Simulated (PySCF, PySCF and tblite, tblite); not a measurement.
# C₉H₁₀O₂S: telling isomers apart by computed NMR

Can the signals of one isomer of C₉H₁₀O₂S be assigned among several candidates?

Computed with tblite 0.8.0 (tight binding) and PySCF 2.14.0 (DFT, with response routines of our own); each step states its level. Atoms count from 0 throughout.

### Step 1. The starting structure

22 atoms, charge 0, multiplicity 1; geometry from: MMFF94s geometry. This is the first candidate.

Bonds of the start (Å): C0–H12 1.10, C0–H13 1.10, C0–H14 1.11, C0–O1 1.41, C10–C11 1.34, C10–H20 1.08, C11–H21 1.07, C2–C4 1.47, C2–O3 1.24, C4–C11 1.45, C4–C5 1.35, C5–C6 1.46, C5–H15 1.07, C6–C10 1.46, C6–C7 1.35, C7–H16 1.09, C7–S8 1.73, C9–H17 1.09, C9–H18 1.10, C9–H19 1.09, O1–C2 1.36, S8–C9 1.80.

### Step 2. GFN2-xTB relaxation, isomer A, conformer 1

The job: settings as JSON, then the geometry in Å.

```
{"job": {"xc": "GFN2-xTB", "basis": "xTB", "kind": "relax"}, "charge": 0, "multiplicity": 1}
C     -4.759700    -0.530200    -0.386500
O     -3.409900    -0.685700    -0.004600
C     -2.530600     0.101600    -0.671500
O     -2.840000     0.912600    -1.558100
C     -1.161500    -0.129300    -0.201900
C     -0.096900     0.520800    -0.707600
C      1.074500     0.022200     0.000200
C      2.333700     0.441800    -0.218600
S      3.722900    -0.165400     0.624000
C      5.020400     0.805800    -0.160000
C      0.605500    -0.978500     0.954400
C     -0.729100    -1.060300     0.823100
H     -5.382100    -1.205800     0.227000
H     -4.894900    -0.789300    -1.443200
H     -5.105700     0.506000    -0.193000
H     -0.097700     1.272900    -1.467900
H      2.495900     1.201100    -0.977700
H      4.856900     1.870400    -0.004700
H      5.988500     0.538900     0.279000
H      5.064700     0.604100    -1.232000
H      1.220800    -1.534100     1.643200
H     -1.386100    -1.700200     1.381700
```

Command:

```console
$ OMP_NUM_THREADS=1 python ens_run.py task.json out
```

One launch serves the whole session.

Standard output:

```text
step      E/eV     max force
  0    -971.34645    2.417
  1    -971.39929    2.216
  2    -971.43271    0.341
  3    -971.44105    0.257
  4    -971.45091    0.203
  5    -971.45619    0.194
  6    -971.45950    0.090
  7    -971.46087    0.071
  8    -971.46184    0.071
  9    -971.46257    0.068
 10    -971.46307    0.049
 11    -971.46337    0.046
 12    -971.46361    0.043
 13    -971.46384    0.044
 14    -971.46402    0.040
 15    -971.46402    0.040
 16    -971.46409    0.029
 17    -971.46419    0.018
 18    -971.46421    0.015
 19    -971.46425    0.018
 20    -971.46428    0.018
 21    -971.46431    0.011
 22    -971.46433    0.010
 23    -971.46434    0.012
 24    -971.46436    0.009
 25    -971.46437    0.009
 26    -971.46438    0.010
 27    -971.46440    0.011
 28    -971.46441    0.010
 29    -971.46443    0.010
 30    -971.46445    0.011
 31    -971.46446    0.012
 32    -971.46448    0.011
 33    -971.46449    0.010
 34    -971.46451    0.013
 35    -971.46454    0.017
 36    -971.46458    0.016
 37    -971.46462    0.014
 38    -971.46464    0.011
 39    -971.46466    0.008
 40    -971.46467    0.008
 41    -971.46468    0.009
 42    -971.46469    0.007
 43    -971.46470    0.007
 44    -971.46470    0.007
 45    -971.46471    0.007
 46    -971.46471    0.009
 47    -971.46472    0.010
 48    -971.46474    0.009
 49    -971.46475    0.007
 50    -971.46476    0.008
 51    -971.46477    0.009
 52    -971.46478    0.008
 53    -971.46479    0.004
 54    -971.46479    0.003
```

Gain 0.118 eV; displacement 0.04 Å root mean square.

**GFN2-xTB relaxation, isomer A, conformer 2**

The job: settings as JSON, then the geometry in Å.

```
{"job": {"xc": "GFN2-xTB", "basis": "xTB", "kind": "relax"}, "charge": 0, "multiplicity": 1}
C     -3.933300    -1.831500     1.197900
O     -2.666800    -1.286800     0.855500
C     -2.710200    -0.193700     0.075200
O     -3.741000     0.343300    -0.356200
C     -1.362000     0.303400    -0.220900
C     -0.197000    -0.213400     0.188900
C      0.866200     0.621700    -0.366100
C      2.179500     0.410500    -0.151700
S      3.438500     1.394100    -0.815500
C      4.888300     0.559200    -0.151300
C      0.228000     1.666400    -1.144000
C     -1.098300     1.469900    -1.054700
H     -4.537100    -1.094400     1.768200
H     -3.782000    -2.705400     1.831800
H     -4.475400    -2.137800     0.297500
H     -0.054200    -1.077100     0.831300
H      2.475600    -0.433100     0.464600
H      5.790900     1.076100    -0.493300
H      4.875300     0.570300     0.943700
H      4.940300    -0.471600    -0.504300
H      0.730800     2.459000    -1.680800
H     -1.866300     2.074700    -1.516800
```

Standard output:

```text
step      E/eV     max force
  0    -971.33093    2.291
  1    -971.37619    2.304
  2    -971.41820    0.382
  3    -971.42636    0.279
  4    -971.43488    0.271
  5    -971.44137    0.186
  6    -971.44434    0.123
  7    -971.44604    0.084
  8    -971.44681    0.063
  9    -971.44732    0.059
 10    -971.44763    0.043
 11    -971.44779    0.034
 12    -971.44779    0.034
 13    -971.44785    0.024
 14    -971.44792    0.015
 15    -971.44796    0.018
 16    -971.44802    0.016
 17    -971.44806    0.014
 18    -971.44810    0.013
 19    -971.44812    0.014
 20    -971.44814    0.011
 21    -971.44816    0.011
 22    -971.44818    0.010
 23    -971.44820    0.009
 24    -971.44821    0.007
 25    -971.44822    0.007
 26    -971.44823    0.008
 27    -971.44824    0.009
 28    -971.44825    0.008
 29    -971.44826    0.007
 30    -971.44827    0.007
 31    -971.44827    0.007
 32    -971.44828    0.005
 33    -971.44829    0.005
 34    -971.44829    0.007
 35    -971.44829    0.005
 36    -971.44830    0.005
 37    -971.44831    0.008
 38    -971.44832    0.011
 39    -971.44833    0.012
 40    -971.44834    0.010
 41    -971.44835    0.007
 42    -971.44836    0.008
 43    -971.44837    0.009
 44    -971.44839    0.007
 45    -971.44840    0.007
 46    -971.44841    0.008
 47    -971.44842    0.010
 48    -971.44842    0.011
 49    -971.44843    0.006
 50    -971.44844    0.005
 51    -971.44844    0.006
 52    -971.44845    0.006
 53    -971.44845    0.005
 54    -971.44846    0.005
 55    -971.44846    0.004
 56    -971.44846    0.007
 57    -971.44846    0.005
 58    -971.44847    0.002
```

The energy fell by 0.118 eV, and the atoms moved 0.03 Å (root mean square).

### Step 3. Shieldings, isomer A, conformer 1: CAM-B3LYP/6-31G*

The job: settings as JSON, then the geometry in Å.

```
{"job": {"xc": "CAM-B3LYP", "basis": "6-31G*", "kind": "nmr", "pop": true}, "charge": 0, "multiplicity": 1}
C     -4.784151    -0.541551    -0.371609
O     -3.424580    -0.684744    -0.001914
C     -2.551574     0.098711    -0.667499
O     -2.894018     0.877848    -1.527023
C     -1.175944    -0.114406    -0.223374
C     -0.081017     0.532024    -0.712335
C      1.078848     0.034077    -0.008113
C      2.351741     0.439821    -0.217704
S      3.725357    -0.162243     0.630057
C      5.042625     0.812069    -0.162270
C      0.594418    -0.957367     0.935843
C     -0.743592    -1.045575     0.808334
H     -5.345266    -1.232329     0.252875
H     -4.918812    -0.783723    -1.428392
H     -5.117995     0.485166    -0.204340
H     -0.068449     1.279515    -1.481940
H      2.570231     1.193690    -0.960091
H      4.867254     1.869653     0.010281
H      5.976780     0.512007     0.301028
H      5.069335     0.591350    -1.225084
H      1.232910    -1.503962     1.604270
H     -1.414513    -1.680645     1.354417
```

Standard output:

```text
coarse grid: 19776 points
cycle   1  E = -897.2116488791  dE =  2.543e+00  |g| = 9.662e-01  |ddm| = 5.006e+00
cycle   2  E = -897.0569514665  dE =  1.547e-01  |g| = 1.380e+00  |ddm| = 2.078e+00
cycle   3  E = -897.4089273079  dE = -3.520e-01  |g| = 1.738e-01  |ddm| = 1.267e+00
cycle   4  E = -897.4136134930  dE = -4.686e-03  |g| = 9.224e-02  |ddm| = 2.180e-01
cycle   5  E = -897.4152766154  dE = -1.663e-03  |g| = 1.725e-02  |ddm| = 8.361e-02
cycle   6  E = -897.4153564762  dE = -7.986e-05  |g| = 7.002e-03  |ddm| = 2.653e-02
cycle   7  E = -897.4153725772  dE = -1.610e-05  |g| = 3.225e-03  |ddm| = 1.155e-02
cycle   8  E = -897.4153763663  dE = -3.789e-06  |g| = 9.572e-04  |ddm| = 6.105e-03
final grid: 188760 points
cycle   9  E = -897.3034595511  dE = -2.465e-05  |g| = 4.812e-03  |ddm| = 2.785e-02
cycle  10  E = -897.3034606845  dE = -1.133e-06  |g| = 4.620e-03  |ddm| = 9.312e-03
cycle  11  E = -897.3034656760  dE = -4.991e-06  |g| = 7.259e-04  |ddm| = 4.613e-03
cycle  12  E = -897.3034657803  dE = -1.043e-07  |g| = 2.145e-04  |ddm| = 7.732e-04
cycle  13  E = -897.3034657897  dE = -9.376e-09  |g| = 1.093e-04  |ddm| = 3.146e-04
cycle  14  E = -897.3034657924  dE = -2.729e-09  |g| = 3.199e-05  |ddm| = 1.329e-04
cycle  15  E = -897.3034657927  dE = -2.763e-10  |g| = 8.658e-06  |ddm| = 4.174e-05
converged SCF energy = -897.3034657927

GIAO shielding tensors (ppm)
atom      isotropic    diamagn.    paramagn.     s11        s22        s33       span
  0 C      145.329     236.580     -91.251    119.105    131.975    184.906     65.801
  1 O      179.314     396.914    -217.600     13.982    252.221    271.739    257.757
  2 C       37.673     253.108    -215.435    -47.821     69.172     91.667    139.488
  3 O      -38.559     402.091    -440.650   -287.337   -167.176    338.836    626.173
  4 C       63.677     256.290    -192.614    -12.896     68.916    135.010    147.906
  5 C       66.962     265.529    -198.567    -25.984     70.705    156.165    182.149
  6 C       60.578     250.918    -190.340    -21.360     51.664    151.429    172.789
  7 C       45.140     267.156    -222.016    -40.640     36.356    139.705    180.345
  8 S      504.208    1058.679    -554.471    338.010    496.531    678.083    340.073
  9 C      175.776     250.937     -75.161    155.304    175.720    196.304     41.000
 10 C       82.235     263.061    -180.826     -9.002     91.381    164.328    173.330
 11 C       66.896     262.118    -195.222    -23.888     68.377    156.199    180.087
 12 H       28.876      26.252       2.624     25.023     27.791     33.813      8.790
 13 H       28.481      25.288       3.194     24.766     26.513     34.164      9.398
 14 H       28.473      25.465       3.007     24.760     26.512     34.147      9.387
 15 H       25.702      35.036      -9.334     23.837     23.886     29.384      5.546
 16 H       25.586      36.269     -10.684     22.227     22.879     31.651      9.424
 17 H       30.061      29.764       0.298     25.248     28.501     36.435     11.186
 18 H       30.608      27.962       2.646     25.872     27.942     38.009     12.136
 19 H       30.061      29.557       0.503     25.246     28.502     36.435     11.189
 20 H       26.210      31.995      -5.785     23.043     24.976     30.610      7.568
 21 H       25.746      32.098      -6.351     23.207     24.247     29.785      6.579
```

It took 55 s on 1 thread of Intel Xeon Platinum 8488C, shared host; peak memory 1.3 GiB.

In short: HOMO -7.32 eV, LUMO -0.89 eV; dipole 3.53 D.

### Step 4. Shieldings, isomer A, conformer 2: CAM-B3LYP/6-31G*

The job: settings as JSON, then the geometry in Å.

```
{"job": {"xc": "CAM-B3LYP", "basis": "6-31G*", "kind": "nmr", "pop": false}, "charge": 0, "multiplicity": 1}
C     -3.965316    -1.821809     1.194589
O     -2.696406    -1.285116     0.861947
C     -2.717597    -0.188288     0.073321
O     -3.744566     0.308722    -0.325507
C     -1.372642     0.300304    -0.223191
C     -0.184412    -0.215790     0.196627
C      0.871913     0.606049    -0.351217
C      2.195430     0.409875    -0.154410
S      3.440066     1.401670    -0.814597
C      4.908380     0.557427    -0.148453
C      0.225516     1.648810    -1.128099
C     -1.106579     1.467256    -1.051933
H     -4.561921    -1.083211     1.735072
H     -3.775634    -2.690556     1.820126
H     -4.505782    -2.111164     0.290292
H     -0.036669    -1.075463     0.821204
H      2.544043    -0.413474     0.452132
H      5.774222     1.103825    -0.507679
H      4.880624     0.580579     0.936788
H      4.937965    -0.464358    -0.514646
H      0.761014     2.414344    -1.657340
H     -1.882058     2.054002    -1.505874
```

Standard output:

```text
coarse grid: 19776 points
cycle   1  E = -897.2096650768  dE =  2.540e+00  |g| = 9.673e-01  |ddm| = 5.003e+00
cycle   2  E = -897.0388490183  dE =  1.708e-01  |g| = 1.404e+00  |ddm| = 2.090e+00
cycle   3  E = -897.4072372988  dE = -3.684e-01  |g| = 1.866e-01  |ddm| = 1.293e+00
cycle   4  E = -897.4129124418  dE = -5.675e-03  |g| = 9.048e-02  |ddm| = 2.271e-01
cycle   5  E = -897.4145062913  dE = -1.594e-03  |g| = 1.543e-02  |ddm| = 8.138e-02
cycle   6  E = -897.4145776224  dE = -7.133e-05  |g| = 5.403e-03  |ddm| = 2.346e-02
cycle   7  E = -897.4145889332  dE = -1.131e-05  |g| = 2.493e-03  |ddm| = 9.813e-03
cycle   8  E = -897.4145914261  dE = -2.493e-06  |g| = 1.001e-03  |ddm| = 5.513e-03
final grid: 188760 points
cycle   9  E = -897.3035282681  dE = -2.454e-05  |g| = 5.157e-03  |ddm| = 2.835e-02
cycle  10  E = -897.3035285464  dE = -2.783e-07  |g| = 5.388e-03  |ddm| = 1.041e-02
cycle  11  E = -897.3035352145  dE = -6.668e-06  |g| = 8.860e-04  |ddm| = 5.499e-03
cycle  12  E = -897.3035353839  dE = -1.694e-07  |g| = 2.254e-04  |ddm| = 9.229e-04
cycle  13  E = -897.3035353948  dE = -1.086e-08  |g| = 1.111e-04  |ddm| = 3.421e-04
cycle  14  E = -897.3035353976  dE = -2.794e-09  |g| = 3.205e-05  |ddm| = 1.386e-04
cycle  15  E = -897.3035353978  dE = -2.663e-10  |g| = 9.329e-06  |ddm| = 4.386e-05
converged SCF energy = -897.3035353978

GIAO shielding tensors (ppm)
atom      isotropic    diamagn.    paramagn.     s11        s22        s33       span
  0 C      145.228     237.214     -91.986    118.978    131.805    184.902     65.924
  1 O      184.635     399.783    -215.148     18.555    252.779    282.573    264.018
  2 C       37.746     251.942    -214.196    -49.508     70.526     92.220    141.729
  3 O      -45.204     399.191    -444.395   -303.379   -169.918    337.686    641.064
  4 C       63.678     255.772    -192.093     -9.876     66.095    134.816    144.692
  5 C       69.135     267.228    -198.092    -21.802     74.014    155.194    176.997
  6 C       60.039     250.776    -190.737    -21.466     51.887    149.697    171.164
  7 C       45.821     267.859    -222.038    -40.417     38.138    139.741    180.158
  8 S      503.389    1057.781    -554.392    335.411    496.439    678.316    342.905
  9 C      175.796     251.174     -75.378    155.369    175.799    196.219     40.850
 10 C       82.348     262.094    -179.746     -9.536     91.290    165.291    174.826
 11 C       66.218     260.449    -194.232    -25.778     67.181    157.250    183.028
 12 H       28.479      25.859       2.621     24.796     26.422     34.220      9.424
 13 H       28.896      27.394       1.502     25.046     27.869     33.774      8.728
 14 H       28.467      25.925       2.541     24.786     26.423     34.191      9.405
 15 H       25.993      36.425     -10.432     23.716     24.163     30.101      6.384
 16 H       25.664      37.883     -12.219     22.314     22.854     31.823      9.509
 17 H       30.609      27.814       2.795     25.875     27.934     38.019     12.144
 18 H       30.074      30.002       0.072     25.289     28.513     36.421     11.132
 19 H       30.078      30.088      -0.010     25.292     28.521     36.422     11.129
 20 H       26.166      30.474      -4.308     23.015     25.011     30.470      7.454
 21 H       25.619      30.454      -4.835     23.341     24.673     28.844      5.503
```

Wall time 52 s (1 thread of Intel Xeon Platinum 8488C, shared host); peak memory 1.2 GiB.

Key values: HOMO -7.35 eV, LUMO -0.89 eV; dipole 5.42 D.

### Step 5. Averages, isomer A: properties at CAM-B3LYP/6-31G*

The job: settings as JSON, then the geometry in Å.

```
{"job": {"study": "conf", "smiles": "COC(=O)C1=C/C(=C/SC)C=C1", "search": {"seed": 2578, "n_embed": 150, "ff_keep": 22, "window": 2.5, "nmax": 6, "temps": [250, 298.15, 350], "t_ref": 298.15, "order": 0.001}, "level": {"nmr": {"xc": "CAM-B3LYP", "basis": "6-31G*"}}, "kind": "conf"}, "charge": 0, "multiplicity": 1}
C     -3.965316    -1.821809     1.194589
O     -2.696406    -1.285116     0.861947
C     -2.717597    -0.188288     0.073321
O     -3.744566     0.308722    -0.325507
C     -1.372642     0.300304    -0.223191
C     -0.184412    -0.215790     0.196627
C      0.871913     0.606049    -0.351217
C      2.195430     0.409875    -0.154410
S      3.440066     1.401670    -0.814597
C      4.908380     0.557427    -0.148453
C      0.225516     1.648810    -1.128099
C     -1.106579     1.467256    -1.051933
H     -4.561921    -1.083211     1.735072
H     -3.775634    -2.690556     1.820126
H     -4.505782    -2.111164     0.290292
H     -0.036669    -1.075463     0.821204
H      2.544043    -0.413474     0.452132
H      5.774222     1.103825    -0.507679
H      4.880624     0.580579     0.936788
H      4.937965    -0.464358    -0.514646
H      0.761014     2.414344    -1.657340
H     -1.882058     2.054002    -1.505874
```

Standard output:

```text
conformer  sym    E(xTB)   E(DFT)   G(298.15 K)  weight  dipole/D
    1     Cs      0.000    0.043    0.113   0.4524    3.532
    2     Cs      0.376    0.000    0.000   0.5476    5.419

mean shielding (ppm) by class
class atoms           250 K   298.15 K      350 K
  0 C  0            145.273    145.274    145.274
  1 O  1            182.267    182.228    182.197
  2 C  2             37.713     37.713     37.712
  3 O  3            -42.247    -42.198     -42.16
  4 C  4             63.678     63.678     63.678
  5 C  5             68.168     68.152      68.14
  6 C  6             60.279     60.283     60.286
  7 C  7             45.518     45.513     45.509
  8 S  8            503.753    503.759    503.764
  9 C  9            175.787    175.787    175.787
 10 C  10            82.298     82.297     82.297
 11 C  11             66.52     66.525     66.528
 12 H  12,13,14      28.612     28.612     28.612
 13 H  15            25.864     25.862      25.86
 14 H  16            25.629     25.629     25.628
 15 H  17,18,19      30.249     30.249     30.249
 16 H  20            26.185     26.185     26.186
 17 H  21            25.676     25.677     25.678
```

The search (ETKDG, MMFF94s, GFN2-xTB) embedded 150 structures, kept 2 distinct ones after the force field and 2 after xTB; 2 were carried on (window 2.5 kcal/mol at the search's own energies). Energies: CAM-B3LYP/6-31G* with D3(BJ).

Conformer by conformer (298 K):

```
no.  group  mirror pair  ΔE xTB  ΔE DFT    ΔG  weight (%)  μ (D)  C0–O1–C2–O3 (°)  O1–C2–C4–C5 (°)  C6–C7–S8–C9 (°)     A, B, C (GHz)
  1     Cs           no    0.00    0.04  0.11        45.2   3.53                0              180              180  3.47, 0.29, 0.27
  2     Cs           no    0.38    0.00  0.00        54.8   5.42                0                0             -180  2.71, 0.31, 0.28
```

Energies in kcal/mol. ΔG holds xTB vibrations and rotation, symmetry numbers and mirror pairs.

Weights (%) by temperature:

| no. | 250 K | 298 K | 350 K |
| --- | --- | --- | --- |
| 2 | 55.5 | 54.8 | 54.2 |
| 1 | 44.5 | 45.2 | 45.8 |

How the weights hang on the way they are made:

| scheme | 2 | 1 | mean μ (D) |
| --- | --- | --- | --- |
| DFT free energy | 55 | 45 | 4.57 |
| DFT energy, symmetry counted | 52 | 48 | 4.51 |
| DFT energy alone | 52 | 48 | 4.51 |
| xTB energy, symmetry counted | 35 | 65 | 4.18 |
| xTB free energy | 37 | 63 | 4.24 |
| lowest conformer only | 100 | 0 | 5.42 |
| equal weights | 50 | 50 | 4.48 |

Shifts against references run at the same level (13C TMS 195.1, 17O H2O 327.3, 1H TMS 32.47 ppm of shielding), by class of atoms, at 298 K:

| atoms | environment | no. 2 | no. 1 | average |
| --- | --- | --- | --- | --- |
| C2 | ester carbonyl carbon | 157.3 | 157.4 | 157.3 |
| C7 | alkene CH | 149.2 | 149.9 | 149.5 |
| C6 | fully substituted alkene carbon | 135.0 | 134.5 | 134.8 |
| C4 | α carbon of a C=C–C=O unit | 131.4 | 131.4 | 131.4 |
| C11 | alkene CH | 128.8 | 128.2 | 128.5 |
| C5 | β carbon of a C=C–C=O unit | 125.9 | 128.1 | 126.9 |
| C10 | alkene CH | 112.7 | 112.8 | 112.8 |
| C0 | methyl carbon bonded to O | 49.8 | 49.7 | 49.8 |
| C9 | methyl carbon bonded to S | 19.3 | 19.3 | 19.3 |
| H16 | hydrogen on an alkene CH | 6.80 | 6.88 | 6.84 |
| H21 | hydrogen on an alkene CH | 6.85 | 6.72 | 6.79 |
| H15 | hydrogen on a β carbon of a C=C–C=O unit | 6.47 | 6.76 | 6.60 |
| H20 | hydrogen on an alkene CH | 6.30 | 6.26 | 6.28 |
| H12, H13, H14 | hydrogen on a methyl carbon bonded to O | 3.85 | 3.86 | 3.85 |
| H17, H18, H19 | hydrogen on a methyl carbon bonded to S | 2.21 | 2.22 | 2.22 |
| O3 | ester carbonyl oxygen | 372.5 | 365.9 | 369.5 |
| O1 | ester alkoxy oxygen | 142.7 | 148.0 | 145.1 |
| S8 | sulfide sulfur | 503 (σ) | 504 (σ) | 504 (σ) |

Effective distances for nuclear Overhauser effects, ⟨r⁻⁶⟩^(−1/6) over all pairs of two classes (Å): H20···H21 2.67; H15···H16 2.69; H16···H17 2.74; H16···H20 3.95.

(Continued in part 2 of 4.)
